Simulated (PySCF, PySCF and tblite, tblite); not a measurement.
# C₅H₇F₃O: a path driven as rotation about a bond, and NMR exchange, part 2 of 2

PySCF and tblite. Atoms count from 0.

## 7. Shieldings, saddle of leg 1: BP86/pcSseg-1

What the job is given:

```
{"job": {"kind": "nmr", "xc": "BP86", "basis": "pcSseg-1", "pop": false}, "charge": 0, "multiplicity": 1}
C      2.379078    -0.043309     0.247207
O      1.401592     0.031807     1.275304
C      0.172046    -0.488017     1.027076
C     -0.712944    -0.046275     0.133403
C     -2.051523    -0.697907    -0.074259
F     -2.209795    -1.794403     0.725467
C     -0.456868     1.137230    -0.757404
F     -0.077579     0.750932    -2.010276
F     -1.586406     1.866249    -0.932731
H      2.818480    -1.046264     0.227843
H      3.149289     0.680566     0.506809
H      1.978212     0.181880    -0.741493
H     -0.100426    -1.306419     1.686253
H     -2.154596    -1.036094    -1.113474
H     -2.865400    -0.002094     0.163219
H      0.316842     1.812116    -0.362941
```

Output:

```text
coarse grid: 14120 points
cycle   1  E = -569.1385466242  dE =  1.103e+00  |g| = 9.434e-01  |ddm| = 3.563e+00
cycle   2  E = -568.7320951873  dE =  4.065e-01  |g| = 1.823e+00  |ddm| = 2.493e+00
cycle   3  E = -569.2602286874  dE = -5.281e-01  |g| = 3.090e-01  |ddm| = 1.959e+00
cycle   4  E = -569.2795085861  dE = -1.928e-02  |g| = 1.308e-01  |ddm| = 3.939e-01
cycle   5  E = -569.2831304965  dE = -3.622e-03  |g| = 4.395e-02  |ddm| = 1.366e-01
cycle   6  E = -569.2835984279  dE = -4.679e-04  |g| = 1.211e-02  |ddm| = 4.880e-02
cycle   7  E = -569.2836284713  dE = -3.004e-05  |g| = 4.407e-03  |ddm| = 1.221e-02
cycle   8  E = -569.2836321976  dE = -3.726e-06  |g| = 8.088e-04  |ddm| = 4.365e-03
final grid: 139664 points
cycle   9  E = -569.3987715306  dE = -9.080e-05  |g| = 9.189e-03  |ddm| = 4.912e-02
cycle  10  E = -569.3987243950  dE =  4.714e-05  |g| = 1.814e-02  |ddm| = 2.009e-02
cycle  11  E = -569.3987851135  dE = -6.072e-05  |g| = 3.093e-03  |ddm| = 1.615e-02
cycle  12  E = -569.3987874127  dE = -2.299e-06  |g| = 8.279e-04  |ddm| = 3.560e-03
cycle  13  E = -569.3987875338  dE = -1.211e-07  |g| = 3.204e-04  |ddm| = 9.281e-04
cycle  14  E = -569.3987875577  dE = -2.391e-08  |g| = 5.220e-05  |ddm| = 2.773e-04
cycle  15  E = -569.3987875582  dE = -4.818e-10  |g| = 2.036e-05  |ddm| = 5.997e-05
converged SCF energy = -569.3987875582

GIAO shielding tensors (ppm)
atom      isotropic    diamagn.    paramagn.     s11        s22        s33       span
  0 C      113.720     246.771    -133.052     72.738     90.111    178.310    105.573
  1 O      250.862     396.259    -145.397    148.148    231.475    372.964    224.816
  2 C       25.035     249.668    -224.633    -65.397     40.498    100.004    165.401
  3 C       53.816     269.081    -215.265    -43.557     71.006    133.998    177.556
  4 C       96.338     238.432    -142.094     66.167     70.968    151.879     85.712
  5 F      437.700     471.334     -33.634    400.521    451.706    460.874     60.353
  6 C       59.694     240.734    -181.040     39.242     58.779     81.062     41.820
  7 F      287.128     474.021    -186.894    162.781    323.988    374.614    211.834
  8 F      304.637     470.456    -165.819    198.112    322.622    393.177    195.065
  9 H       27.587      28.950      -1.362     23.615     25.595     33.552      9.937
 10 H       27.341      28.697      -1.356     24.342     25.111     32.572      8.230
 11 H       27.738      31.635      -3.897     23.253     28.787     31.174      7.921
 12 H       24.712      31.608      -6.896     20.959     24.048     29.130      8.171
 13 H       25.905      27.367      -1.462     21.437     27.073     29.203      7.766
 14 H       25.848      27.106      -1.258     20.909     26.943     29.692      8.783
 15 H       24.550      30.385      -5.835     21.758     24.858     27.034      5.276
```

Wall time 56 s (1 thread of Arm Neoverse N1, shared host); peak memory 0.7 GiB.

Key values: HOMO -6.18 eV, LUMO -1.44 eV; dipole 1.56 D.

## 8. Shieldings, end: BP86/pcSseg-1

What the job is given:

```
{"job": {"kind": "nmr", "xc": "BP86", "basis": "pcSseg-1", "pop": false}, "charge": 0, "multiplicity": 1}
C      2.357177     0.074070     0.298612
O      1.512555    -0.767354     1.057097
C      0.190041    -0.802940     0.868376
C     -0.659382    -0.118286     0.096194
C     -2.124115    -0.494691     0.072534
F     -2.389416    -1.577655     0.862599
C     -0.343139     0.990816    -0.867465
F     -0.016770     0.499532    -2.101953
F     -1.429563     1.778159    -1.075097
H      3.368053    -0.287816     0.484310
H      2.288648     1.112414     0.633948
H      2.141269     0.004831    -0.769685
H     -0.225488    -1.583074     1.496241
H     -2.433565    -0.755343    -0.947332
H     -2.748732     0.328781     0.439843
H      0.472980     1.656465    -0.558491
```

Output:

```text
coarse grid: 14120 points
cycle   1  E = -569.1460589997  dE =  1.117e+00  |g| = 9.291e-01  |ddm| = 3.570e+00
cycle   2  E = -568.7570500821  dE =  3.890e-01  |g| = 1.794e+00  |ddm| = 2.310e+00
cycle   3  E = -569.2579685700  dE = -5.009e-01  |g| = 3.430e-01  |ddm| = 1.784e+00
cycle   4  E = -569.2827547960  dE = -2.479e-02  |g| = 1.283e-01  |ddm| = 4.044e-01
cycle   5  E = -569.2861680301  dE = -3.413e-03  |g| = 3.852e-02  |ddm| = 1.306e-01
cycle   6  E = -569.2865190835  dE = -3.511e-04  |g| = 1.088e-02  |ddm| = 4.610e-02
cycle   7  E = -569.2865454121  dE = -2.633e-05  |g| = 3.734e-03  |ddm| = 1.203e-02
cycle   8  E = -569.2865480555  dE = -2.643e-06  |g| = 8.033e-04  |ddm| = 3.318e-03
final grid: 139664 points
cycle   9  E = -569.4013071043  dE = -9.241e-05  |g| = 1.019e-02  |ddm| = 4.922e-02
cycle  10  E = -569.4012301241  dE =  7.698e-05  |g| = 2.207e-02  |ddm| = 2.247e-02
cycle  11  E = -569.4013230921  dE = -9.297e-05  |g| = 4.133e-03  |ddm| = 1.930e-02
cycle  12  E = -569.4013273939  dE = -4.302e-06  |g| = 6.768e-04  |ddm| = 4.311e-03
cycle  13  E = -569.4013275159  dE = -1.220e-07  |g| = 3.194e-04  |ddm| = 7.665e-04
cycle  14  E = -569.4013275652  dE = -4.937e-08  |g| = 5.825e-05  |ddm| = 2.796e-04
cycle  15  E = -569.4013275659  dE = -6.098e-10  |g| = 2.097e-05  |ddm| = 6.287e-05
converged SCF energy = -569.4013275659

GIAO shielding tensors (ppm)
atom      isotropic    diamagn.    paramagn.     s11        s22        s33       span
  0 C      120.551     248.503    -127.952     93.777     94.462    173.414     79.638
  1 O      198.518     393.150    -194.632     69.877    210.255    315.423    245.546
  2 C       32.442     249.511    -217.069    -54.770     48.444    103.653    158.423
  3 C       73.214     269.237    -196.023     -4.653     92.187    132.109    136.762
  4 C       95.793     238.872    -143.079     66.592     70.056    150.730     84.138
  5 F      433.183     471.525     -38.342    393.941    446.439    459.168     65.228
  6 C       58.372     240.041    -181.669     37.461     55.043     82.611     45.150
  7 F      256.537     474.394    -217.857    122.340    293.472    353.801    231.461
  8 F      310.394     471.451    -161.057    206.230    326.748    398.204    191.973
  9 H       27.438      28.031      -0.593     23.565     25.998     32.751      9.186
 10 H       27.692      30.762      -3.070     24.630     26.047     32.399      7.769
 11 H       27.473      31.377      -3.905     23.874     27.829     30.715      6.841
 12 H       25.230      30.980      -5.750     20.862     24.720     30.109      9.247
 13 H       25.999      27.483      -1.484     21.443     27.432     29.122      7.678
 14 H       25.930      27.659      -1.729     21.079     27.199     29.511      8.432
 15 H       24.195      30.831      -6.636     21.000     24.187     27.398      6.399
```

Wall time 56 s (1 thread of Arm Neoverse N1, shared host); peak memory 0.71 GiB.

Key values: HOMO -5.90 eV, LUMO -0.97 eV; dipole 2.35 D.

## 9. The path in numbers

What the job is given:

```
{"job": {"smiles": "CO/C=C(/CF)C(F)F", "charge": 0, "mult": 1, "motion": "rotation", "what": "enol ether", "atoms": [2, 1], "drives": [{"terms": [["t", [3, 2, 1, 0], 0.5], ["t", [12, 2, 1, 0], 0.5]], "by": 180, "n": 12}], "study": "path", "level": {"kind": "nmr", "xc": "BP86", "basis": "pcSseg-1"}, "fields": [200, 400, 600], "first": 1, "seed": 764, "kind": "path"}, "charge": 0, "multiplicity": 1}
C      2.681324    -0.298600     0.719369
O      1.530314     0.326856     0.187871
C      0.391341    -0.389019     0.259023
C     -0.779113     0.059366    -0.197308
C     -2.049527    -0.739154    -0.117589
F     -1.841429    -1.956924     0.472823
C     -0.916771     1.409127    -0.831259
F     -1.399222     1.311766    -2.100932
F     -1.822594     2.177566    -0.165452
H      2.557943    -0.512247     1.784910
H      3.499008     0.406019     0.582692
H      2.906943    -1.227344     0.187596
H      0.452937    -1.371950     0.712361
H     -2.451565    -0.929781    -1.120450
H     -2.801993    -0.212487     0.482563
H      0.034807     1.955750    -0.867629
```

Output:

```text
stationary points (kcal/mol above the start)
  n  kind          group   xTB      DFT    lowest mode
  0  minimum      Cs       0.00     0.00      41.5
  1  saddle       C1       6.72     5.80     -89.6
  2  minimum      C1       3.50     4.13      36.6

GFN2-xTB energies: T/K, barrier G, reaction G (kcal/mol), k forward, k back (1/s)
 150.00     6.66     4.19   1.23e+03   7.95e+08
 200.00     6.77     4.29   3.34e+05   8.21e+09
 250.00     6.89     4.39   9.83e+06   3.42e+10
 298.15     7.02     4.49   8.88e+07   8.68e+10
 350.00     7.17     4.59   4.89e+08   1.79e+11
 400.00     7.32     4.68   1.68e+09   3.03e+11
 500.00     7.63     4.86   9.61e+09   6.37e+11

BP86/pcSseg-1 + D3(BJ) energies: T/K, barrier G, reaction G (kcal/mol), k forward, k back (1/s)
 150.00     5.74     4.82   2.73e+04   1.45e+11
 200.00     5.85     4.92    3.4e+06   4.09e+11
 250.00     5.97     5.03    6.3e+07   7.78e+11
 298.15     6.10     5.12   4.21e+08   1.19e+12
 350.00     6.24     5.22   1.84e+09   1.67e+12
 400.00     6.39     5.31   5.36e+09   2.14e+12
 500.00     6.71     5.49   2.43e+10   3.04e+12
```

Hardware: 1 thread of Arm Neoverse N1, shared host.

Barriers by level (kcal/mol; entropies in cal/(mol K)). Zero-point and thermal terms come from xTB in every row. ΔG‡ leaves symmetry out; the rate counts equivalent paths (a factor of 2); effective ΔG‡, where given, is the barrier that would give that rate by Eyring's equation alone:

```
                 level   ΔE‡  with zero-point   ΔH‡   ΔS‡  ΔG‡ (298 K)  ΔE of reaction  k at 298 K (1/s)  effective ΔG‡
              GFN2-xTB  6.73             6.44  5.95  -3.6         7.02            3.50           8.9e+07           6.61
BP86/pcSseg-1 + D3(BJ)  5.80             5.52  5.03  -3.6         6.10            4.13           4.2e+08           5.69
```

Sites that the driver pairs across this motion, and where their lines would merge (no couplings; faster rotations or exchange between molecules can average them sooner):

```
nucleus                           sites: shielding (ppm)  proton frequency (MHz)  spread (Hz)  coalescence (K)  lines at 298 K
    ¹⁹F  F7, F8: 293.8; F7 (end): 256.5; F8 (end): 310.4                     600        30417        not given               –
    ¹⁹F                       F5: 442.6; F5 (end): 433.2                     600         5311        not given               –
    ¹⁷O                       O1: 226.2; O1 (end): 198.5                     600         2251        not given               –
    ¹³C                         C3: 66.8; C3 (end): 73.2                     600          975        not given               –
    ¹³C                         C6: 61.0; C6 (end): 58.4                     600          401        not given               –
    ¹³C                       C0: 119.1; C0 (end): 120.6                     600          222        not given               –
    ¹³C                         C2: 31.5; C2 (end): 32.4                     600          145        not given               –
     ¹H                     H15: 24.41; H15 (end): 24.20                     600          132        not given               –
```

A dash: the driver gave no coalescence for this row (it judged the minor form too scarce).

Rows that set an atom against itself at the end compare its shielding in the two forms.

Lines of quadrupolar nuclei are broad, so their coalescence could hardly be seen.

## 10. Nudged elastic band

What the job is given:

```
{"job": {"spring": 0.001, "climb": false, "steps": 60, "xc": "GFN2-xTB", "basis": "xTB", "kind": "neb"}, "charge": 0, "multiplicity": 1}
C      2.681324    -0.298600     0.719369
O      1.530314     0.326856     0.187871
C      0.391341    -0.389019     0.259023
C     -0.779113     0.059366    -0.197308
C     -2.049527    -0.739154    -0.117589
F     -1.841429    -1.956924     0.472823
C     -0.916771     1.409127    -0.831259
F     -1.399222     1.311766    -2.100932
F     -1.822594     2.177566    -0.165452
H      2.557943    -0.512247     1.784910
H      3.499008     0.406019     0.582692
H      2.906943    -1.227344     0.187596
H      0.452937    -1.371950     0.712361
H     -2.451565    -0.929781    -1.120450
H     -2.801993    -0.212487     0.482563
H      0.034807     1.955750    -0.867629
```

Output:

```text
image   E - E0 / eV
  0       0.0000
  1       0.0352
  2       0.1657
  3       0.2715
  4       0.2900
  5       0.1938
  6       0.1519
```

Hardware: 1 thread of Arm Neoverse N1, shared host.

This input is unsound on purpose: springs far too weak.

The highest point is number 4, 6.7 kcal/mol above the first.

## 11. What came out

The summary covers parts 1 to 2.

| quantity | value |
| --- | --- |
| barrier (BP86/pcSseg-1 + D3(BJ)) | ΔE‡ 5.8, ΔG‡(298 K) 6.1 kcal/mol |
| barrier (GFN2-xTB) | ΔE‡ 6.7 kcal/mol |
| rate at 298 K | 4.2e+08 s⁻¹ |
| end of the path | 4.1 kcal/mol from the start |

What this shows: DFT puts the top 5.8 kcal/mol above the start (xTB: 6.7); the rate from the DFT barrier is 4.2e+08 s⁻¹ at 298 K. An error of 1.4 kcal/mol changes that rate tenfold.
